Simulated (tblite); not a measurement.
# GFN2-xTB run of C2H6F2Sn (SMILES C[CH2][SnH]([F])[F])

What is the electronic atomisation energy of C2H6F2Sn at GFN2-xTB? 

The calculation is run with tblite 0.8.0.

19 further runs of the same task are left out: 19 set aside as unsound or not needed.

**1. The structure to begin with**

The species is C2H6F2Sn (11 atoms), meant as a singlet with charge 0. As SMILES, `C[CH2][SnH]([F])[F]`. The shape was relaxed beforehand at GFN2-xTB. This is one conformer, not always the lowest.

Bond lengths: C1–C2 1.506 Å, C2–Sn3 2.235 Å, Sn3–F4 1.987 Å, Sn3–F5 1.987 Å, C1–H6 1.089 Å, C1–H7 1.090 Å, C1–H8 1.089 Å, C2–H9 1.086 Å, C2–H10 1.086 Å, Sn3–H11 1.751 Å. Some angles: C1–C2–Sn3 109.3°, C2–Sn3–F4 105.1°, C2–Sn3–F5 105.1°, F4–Sn3–F5 102.1°, C1–C2–H9 112.9°, C1–C2–H10 112.9°, Sn3–C2–H9 105.4°, Sn3–C2–H10 105.4°, C2–C1–H6 111.3°, C2–C1–H7 109.2°.

**2. The harmonic vibrations at GFN2-xTB**

Input file start.xyz:

```xyz
11

C     -1.433939     0.346976     0.128723
C     -0.508808    -0.810643    -0.137289
Sn     1.607205    -0.092436    -0.078861
F      1.674787     1.427571    -1.356056
F      1.794798     0.827778     1.671637
H     -1.319243     1.125370    -0.624753
H     -2.465115    -0.005291     0.099750
H     -1.250524     0.781484     1.110730
H     -0.571889    -1.585205     0.621967
H     -0.641199    -1.238683    -1.127062
H      3.179427    -0.834021    -0.288087
```

Input file script.py:

```python
# GFN2-xTB harmonic vibrations
import json
import numpy as np
from tblite.interface import Calculator
from tblite.interface import symbols_to_numbers
from ase.data import atomic_masses

symbols = list(map(str, np.loadtxt("start.xyz", skiprows=2, usecols=0, dtype=str, ndmin=1)))
numbers = np.array(symbols_to_numbers(symbols))
positions = np.loadtxt("start.xyz", skiprows=2, usecols=(1, 2, 3), ndmin=2) / 0.5291772

calculator = Calculator("GFN2-xTB", numbers, positions, charge=0, uhf=0)
calculator.set("verbosity", 0)
calculator.set("accuracy", 0.01)
result = calculator.singlepoint()
h = 0.005  # bohr
n = positions.size
H, D = np.zeros((n, n)), np.zeros((n, 3))
for a in range(n):
    g, d = [], []
    for sign in (1, -1):
        x = positions.ravel().copy()
        x[a] += sign * h
        calculator.update(x.reshape(-1, 3))
        y = calculator.singlepoint()
        g.append(y.get('gradient').ravel())
        d.append(y.get('dipole'))
    H[a], D[a] = (g[0] - g[1]) / (2 * h), (d[0] - d[1]) / (2 * h)
mass = np.repeat(atomic_masses[numbers], 3)
H = (H + H.T) / 2 / np.sqrt(np.outer(mass, mass))
# project out translations and rotations
com = positions - atomic_masses[numbers] @ positions / atomic_masses[numbers].sum()
T = [np.tile(v, len(numbers)) for v in np.eye(3)] + [np.cross(com, v).ravel() for v in np.eye(3)]
U, sv, _ = np.linalg.svd((np.array(T) * np.sqrt(mass)).T)
Q = U[:, (sv > 1e-3 * sv.max()).sum():]
w, V = np.linalg.eigh(Q.T @ H @ Q)
freq = np.sign(w) * np.sqrt(np.abs(w)) * 5140.487
inten = (((Q @ V).T / np.sqrt(mass)) @ D) ** 2
inten = inten.sum(axis=1) * 974.88
print(f"E = {result.get('energy'):.8f} Eh, max gradient {np.abs(result.get('gradient')).max():.2e} Eh/bohr")
print("mode   frequency/cm^-1   IR/(km/mol)")
for i, (v, s) in enumerate(zip(freq, inten), 1):
    print(f"{i:4d} {v:14.2f} {s:14.3f}")
zpe = freq[freq > 0].sum() / 2 / 219474.63
print(f"imaginary modes: {(freq < -10).sum()}, zero-point energy {zpe:.6f} Eh = {zpe * 27.211386:.4f} eV")
out = {k: np.asarray(result.get(k)).tolist() for k in ("energy", "gradient", "charges", "dipole", "orbital-energies", "orbital-occupations")}
out.update(symbols=symbols, positions=(positions * 0.529177210903).tolist(), frequencies=freq.tolist(), intensities=inten.tolist(), zpe=zpe)
json.dump(out, open("results.json", "w"))
```

Command:

```sh
python script.py
```

What it wrote:

```text
E = -18.93415190 Eh, max gradient 1.10e-05 Eh/bohr
mode   frequency/cm^-1   IR/(km/mol)
   1          27.11          0.221
   2          85.28         17.259
   3          87.39          0.363
   4         114.19         10.677
   5         222.79          0.863
   6         242.15          5.633
   7         327.32         72.854
   8         377.93         12.246
   9         378.85          0.012
  10         414.59        169.336
  11         445.48        136.229
  12         704.82         36.758
  13         921.52          0.248
  14         968.42         27.092
  15        1057.36         87.746
  16        1128.86        252.527
  17        1199.26          1.694
  18        1321.49        575.563
  19        1390.46          2.380
  20        1419.28          2.778
  21        1463.79          8.272
  22        1464.69          8.716
  23        2993.98         21.096
  24        2999.56         15.693
  25        3003.11          6.343
  26        3013.22          8.496
  27        3013.26         20.190
imaginary modes: 0, zero-point energy 0.070136 Eh = 1.9085 eV
```

It took 0.88 s on 1 thread of Intel Xeon at 2.50GHz (Skylake/Cascade Lake), shared host.

**3. The C atom: the energy at GFN2-xTB**

Input file geom.xyz:

```xyz
1
start geometry
C      0.000000     0.000000     0.000000
```

Input file calc.py:

```python
import json
import numpy as np
from tblite.interface import Calculator
from tblite.interface import symbols_to_numbers

symbols = list(map(str, np.loadtxt("geom.xyz", skiprows=2, usecols=0, dtype=str, ndmin=1)))
numbers = np.array(symbols_to_numbers(symbols))
positions = np.loadtxt("geom.xyz", skiprows=2, usecols=(1, 2, 3), ndmin=2) / 0.5291772

calc = Calculator("GFN2-xTB", numbers, positions, charge=0, uhf=2)
calc.set("accuracy", 0.1)
calc.add("spin-polarization", 1.0)
sp = calc.singlepoint()

print(f"Energy: {sp.get('energy') * 27.211386:.8f} eV")
eps = np.atleast_2d(sp.get("orbital-energies")) * 27.211386
occ = np.atleast_2d(sp.get("orbital-occupations"))
filled = occ.sum(axis=0) if eps.shape[0] == 1 else occ[0]
homo = np.nonzero(filled > 0.5)[0].max()
print("  MO   occupation   energy/eV")
for i in range(max(0, homo - 4), min(eps.shape[1], homo + 5)):
    print(f"{i + 1:4d} {filled[i]:10.4f} {eps[0, i]:12.4f}")
mu = sp.get("dipole") * 2.541746
print(f"|mu|: {np.linalg.norm(mu):.4f} D, components " + " ".join(f"{c:.4f}" for c in mu))
q = sp.get("charges")
print("Charges:", " ".join(f"{s}{i + 1}={c:+.4f}" for i, (s, c) in enumerate(zip(symbols, q))))
out = {k: np.asarray(sp.get(k)).tolist() for k in ("energy", "gradient", "charges", "dipole", "orbital-energies", "orbital-occupations")}
out.update(symbols=symbols, positions=(positions * 0.529177210903).tolist())
json.dump(out, open("results.json", "w"))
```

Command:

```sh
python calc.py
```

What it wrote:

```text
------------------------------------------------------------
  cycle        total energy    energy error   density error
------------------------------------------------------------
      1     -1.838646371365  -1.8386464E+00   5.2223297E-01
      2     -1.838646371365   0.0000000E+00   3.1333978E-01
      3     -1.838646371365   0.0000000E+00   1.8798507E-05
      4     -1.838646371365   0.0000000E+00   8.7722993E-14
------------------------------------------------------------

 total:                                   0.001 sec
Energy: -50.03211613 eV
  MO   occupation   energy/eV
   1     1.0000     -20.1878
   2     0.6667     -14.1114
   3     0.6667     -14.1114
   4     0.6667     -14.1114
|mu|: 0.0000 D, components 0.0000 0.0000 0.0000
Charges: C1=+0.0000
```

Run time: 0.4 s. Hardware: 1 thread of Intel Xeon at 2.50GHz (Skylake/Cascade Lake), shared host.

**4. The F atom: a single-point energy at GFN2-xTB**

Input file xtb_job.py:

```python
"""GFN2-xTB single point"""
import json
import numpy as np
from tblite.interface import Calculator
from tblite.interface import symbols_to_numbers

geometry = """
F      0.000000     0.000000     0.000000
"""
lines = [l.split() for l in geometry.strip().splitlines()]
symbols = [l[0] for l in lines]
numbers = np.array(symbols_to_numbers(symbols))
positions = np.array([l[1:4] for l in lines], float) / 0.5291772

calculator = Calculator("GFN2-xTB", numbers, positions, charge=0, uhf=1)
calculator.set("accuracy", 0.1)
calculator.add("spin-polarization", 1.0)
res = calculator.singlepoint()

print(f"Energy: {res.get('energy') * 2625.4996:.8f} kJ/mol")
eps = np.atleast_2d(res.get("orbital-energies")) * 27.211386
occ = np.atleast_2d(res.get("orbital-occupations"))
filled = occ.sum(axis=0) if eps.shape[0] == 1 else occ[0]
homo = np.nonzero(filled > 0.5)[0].max()
print("  MO   occupation   energy/eV")
for i in range(max(0, homo - 4), min(eps.shape[1], homo + 5)):
    print(f"{i + 1:4d} {filled[i]:10.4f} {eps[0, i]:12.4f}")
mu = res.get("dipole") * 2.541746
print(f"|mu|: {np.linalg.norm(mu):.4f} D, components " + " ".join(f"{c:.4f}" for c in mu))
q = res.get("charges")
print("Charges:", " ".join(f"{s}{i + 1}={c:+.4f}" for i, (s, c) in enumerate(zip(symbols, q))))
out = {k: np.asarray(res.get(k)).tolist() for k in ("energy", "gradient", "charges", "dipole", "orbital-energies", "orbital-occupations")}
out.update(symbols=symbols, positions=(positions * 0.529177210903).tolist())
json.dump(out, open("results.json", "w"))
```

Run the same way, it converges to -4.63430 Eh (log not shown).

**5. The H atom: the energy at GFN2-xTB**

Input file calc.py:

```python
"""GFN2-xTB single point with ASE"""
import json
import numpy as np
from ase import Atom, Atoms
from tblite.ase import TBLite
from ase.units import Hartree
from ase.units import Debye

molecule = Atoms([
    Atom("H", (0.000000, 0.000000, 0.000000)),
])
start = molecule.get_positions()

molecule.calc = TBLite(
    method="GFN2-xTB",
    multiplicity=2,
    accuracy=0.1,
    spin_polarization=1.0,
)
print(f"Potential energy: {molecule.get_potential_energy() / Hartree:.6f} Eh")
print(f"Dipole: {np.linalg.norm(molecule.get_dipole_moment()) / Debye:.4f} D")
print("Charges:", np.round(molecule.get_charges(), 4))
json.dump(dict(energy=molecule.get_potential_energy(), forces=molecule.get_forces().tolist(), dipole=molecule.get_dipole_moment().tolist(), charges=molecule.get_charges().tolist(),
               symbols=molecule.get_chemical_symbols(), start=start.tolist(), final=molecule.positions.tolist()), open("results.json", "w"))
```

Run the same way, it converges to -0.42930 Eh (log not shown).

**6. The Sn atom: a single-point energy at GFN2-xTB**

Input file input.xyz:

```xyz
1

Sn     0.000000     0.000000     0.000000
```

Input file xtb_job.py:

```python
# GFN2-xTB single point
import json
import numpy as np
from tblite.interface import Calculator
from tblite.interface import symbols_to_numbers

symbols = list(map(str, np.loadtxt("input.xyz", skiprows=2, usecols=0, dtype=str, ndmin=1)))
numbers = np.array(symbols_to_numbers(symbols))
positions = np.loadtxt("input.xyz", skiprows=2, usecols=(1, 2, 3), ndmin=2) / 0.52917721

xtb = Calculator("GFN2-xTB", numbers, positions, charge=0, uhf=2)
xtb.set("verbosity", 0)
xtb.set("accuracy", 0.1)
xtb.add("spin-polarization", 1.0)
sp = xtb.singlepoint()

print(f"Total energy: {sp.get('energy') * 627.5095:.8f} kcal/mol")
eps = np.atleast_2d(sp.get("orbital-energies")) * 27.211386
occ = np.atleast_2d(sp.get("orbital-occupations"))
filled = occ.sum(axis=0) if eps.shape[0] == 1 else occ[0]
homo = np.nonzero(filled > 0.5)[0].max()
print("  MO   occupation   energy/eV")
for i in range(max(0, homo - 4), min(eps.shape[1], homo + 5)):
    print(f"{i + 1:4d} {filled[i]:10.4f} {eps[0, i]:12.4f}")
mu = sp.get("dipole") * 2.541746
print(f"dipole: {np.linalg.norm(mu):.4f} D, components " + " ".join(f"{c:.4f}" for c in mu))
q = sp.get("charges")
print("Charges:", " ".join(f"{s}{i + 1}={c:+.4f}" for i, (s, c) in enumerate(zip(symbols, q))))
out = {k: np.asarray(sp.get(k)).tolist() for k in ("energy", "gradient", "charges", "dipole", "orbital-energies", "orbital-occupations")}
out.update(symbols=symbols, positions=(positions * 0.529177210903).tolist())
json.dump(out, open("results.json", "w"))
```

Run the same way, it converges to -2.03443 Eh (log not shown).

**7. What came out**

Level: GFN2-xTB.

```
                                      quantity         value
                        molecule: total energy  -18.93415 Eh
                       molecule: dipole moment        6.36 D
                         molecule: HOMO energy     -11.83 eV
                         molecule: LUMO energy      -8.22 eV
                       molecule: HOMO–LUMO gap       3.61 eV
            molecule: largest force on an atom    0.001 eV/Å
          molecule: lowest harmonic wavenumber       27 cm⁻¹
         molecule: highest harmonic wavenumber     3013 cm⁻¹
                   molecule: zero-point energy  184.1 kJ/mol
                          C atom: total energy   -1.83865 Eh
                         C atom: dipole moment        0.00 D
 C atom: HOMO energy (as the program lists it)     -14.11 eV
              C atom: largest force on an atom    0.000 eV/Å
                          F atom: total energy   -4.63430 Eh
                         F atom: dipole moment        0.00 D
 F atom: HOMO energy (as the program lists it)     -16.56 eV
              F atom: largest force on an atom    0.000 eV/Å
                          H atom: total energy   -0.42930 Eh
                         H atom: dipole moment        0.00 D
              H atom: largest force on an atom    0.000 eV/Å
                         Sn atom: total energy   -2.03443 Eh
                        Sn atom: dipole moment        0.00 D
Sn atom: HOMO energy (as the program lists it)      -8.00 eV
Sn atom: LUMO energy (as the program lists it)      -2.57 eV
             Sn atom: largest force on an atom    0.000 eV/Å
                 electronic atomisation energy     37.499 eV
```

Taking the molecule apart into free atoms costs 37.50 eV (865 kcal/mol), before zero-point energy and without spin-orbit coupling. Tight-binding and semi-empirical models aren't fitted to free atoms, so this value can be far from the true one. All 27 modes (molecule) are real, though the softest (27 cm⁻¹) is within numerical noise. Mulliken charges (molecule) run from -0.33 on F4 to +0.44 on Sn3.
